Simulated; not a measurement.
**Os: biaxial against axial strain**

Computed with an electronic-structure code (DFT LDA, scalar-relativistic, plane waves, PAW, unless a step's input says otherwise).

## Step 1: Starting point

Symmetry: P6_3/mmc, No. 194, hexagonal system. The conventional cell has a = 2.734 Å, b = 2.734 Å, c = 4.320 Å, α = 90.00°, β = 90.00°, γ = 120.00°. Os (site symmetry -6m2) has 12 Os at 2.68 to 2.73 Å as nearest neighbours.

Structure file:

```xyz
2
Lattice="2.7341 0.0000 0.0000 -1.3670 2.3678 0.0000 0.0000 0.0000 4.3197" Properties=species:S:1:pos:R:3 pbc="T T T"
Os    0.0000    1.5785    1.0799
Os    1.3670    0.7893    3.2398
```

The structure comes from the Crystallography Open Database.

## Step 2: Probe: one point on a coarse mesh

The input, input.yaml:

```yaml
crystal:
  lattice:
    - [2.7340999755, 0.0, 0.0]
    - [-1.3670499878, 2.3678000353, 0.0]
    - [0.0, 0.0, 4.3197]
  atoms:
    - { symbol: Os, position: [0.3333333333, 0.6666666667, 0.25] }
    - { symbol: Os, position: [0.6666666667, 0.3333333333, 0.75] }
basis:
  ecutwfc: 420
kpoints:
  mp_grid: { grid: [9, 9, 4] }
hamiltonian:
  xc: lda
scf:
  occupations: { method: gaussian, width: 0.1 }
output:
  forces: true
  stress: true
  eigenvalues: true
```

On the command line:

```console
$ dft run input.yaml --threads 1 --pin off --max-ram 1228MiB --backend cpu --events-out ev --progress --plain --runs-dir out
```

Q: Estimate wall time and peak memory on 1 thread of an x86-64 CPU, shared host.

About 1.2 s, with a peak of 0.36 GiB.
